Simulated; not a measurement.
**SiGeHS (quartet): trial inputs and their diagnosis**

2 inputs are run for SiGeHS (quartet) as typed; the log has to tell whether the result can be used and what must change.

The runs use an electronic-structure code, Gaussian basis; the settings change from run to run.

16 further runs of the same task are left out: 7 that didn't finish, 9 set aside as unsound or not needed. Runs told in other sessions of the task aren't counted.

### 1 What is computed

The geometry is a PBE0/def2-TZVP stationary point (not a proven minimum) of the parent state, kept for this charge and spin. No spin-orbit coupling is included. The filled d shell of Ge may be among the frozen orbitals whatever the setting's name suggests.

4 atoms, charge 0, spin multiplicity 4.

Atoms are counted from 1 here; the program's logs count them from 0.

Bond lengths: Ge1–S2 2.341 Å, Ge1–Si3 2.294 Å, Ge1–H4 1.540 Å, S2–Si3 2.134 Å. Angles: S2–Ge1–Si3 54.8°, S2–Ge1–H4 100.3°, Si3–Ge1–H4 155.1°, Ge1–S2–Si3 61.5°, Ge1–Si3–S2 63.7°.

### 2 Attempt 1

File in.yaml:

```yaml
crystal:
  periodic: [false, false, false]
  atoms:
    - {symbol: Ge, position_ang: [0.000000, -0.017806, 0.919530]}
    - {symbol: S, position_ang: [0.000000, 0.996085, -1.190929]}
    - {symbol: Si, position_ang: [0.000000, -1.135267, -1.084049]}
    - {symbol: H, position_ang: [0.000000, 1.228792, 1.824031]}
basis:
  gaussian: {orbitals: cc-pVDZ, fitting: {mean_field: def2-universal-jkfit}}
magnetization: {spin_polarized: false, initial_magnetization: 3}
correlation: {method: fic_mrcisd_q, electrons: outside_noble_gas}
scf: {lower_state_search: light}
```

On the command line:

```
dft run in.yaml --threads 1 --pin off --events-out ev --progress --plain --max-ram 2393MiB
```

The program printed:

```text
Error: this correlation method needs an active space: name one as the reference
```

Run time: 0.03 s. Hardware: 1 thread of AMD EPYC 9B45, shared host.

What is wrong: The run was refused. This method needs an active space and has none. Cure: add an active_space block.

### 3 Attempt 2

File in.yaml:

```yaml
crystal:
  periodic: [false, false, false]
  atoms:
    - {symbol: Ge, position_ang: [0.000000, -0.017806, 0.919530]}
    - {symbol: S, position_ang: [0.000000, 0.996085, -1.190929]}
    - {symbol: Si, position_ang: [0.000000, -1.135267, -1.084049]}
    - {symbol: H, position_ang: [0.000000, 1.228792, 1.824031]}
basis:
  gaussian: {orbitals: STO-3G}
magnetization: {spin_polarized: true, initial_magnetization: 4}
hamiltonian: {xc: hf}
output: {orbitals: {seedname: orbitals}}
```

The command is unchanged.

The program printed:

```text
Error: a molecule whose nuclei and cores have a total charge of 63 cannot have a net charge of 0 together with 4 unpaired electrons
```

Run time: 0.03 s. Hardware: 1 thread of AMD EPYC 9B45, shared host.

What is wrong: The run was refused. The number of unpaired electrons doesn't fit the electron count. Fix: make charge and initial_magnetization agree.

### 4 How the runs ended

```
attempt                   level    ended                                                            cause    time
      1  'fic_mrcisd_q'/cc-pVDZ  refused                   this method needs an active space and has none  0.03 s
      2         HF (UHF)/STO-3G  refused  the number of unpaired electrons doesn't fit the electron count  0.03 s
```

2 refused.
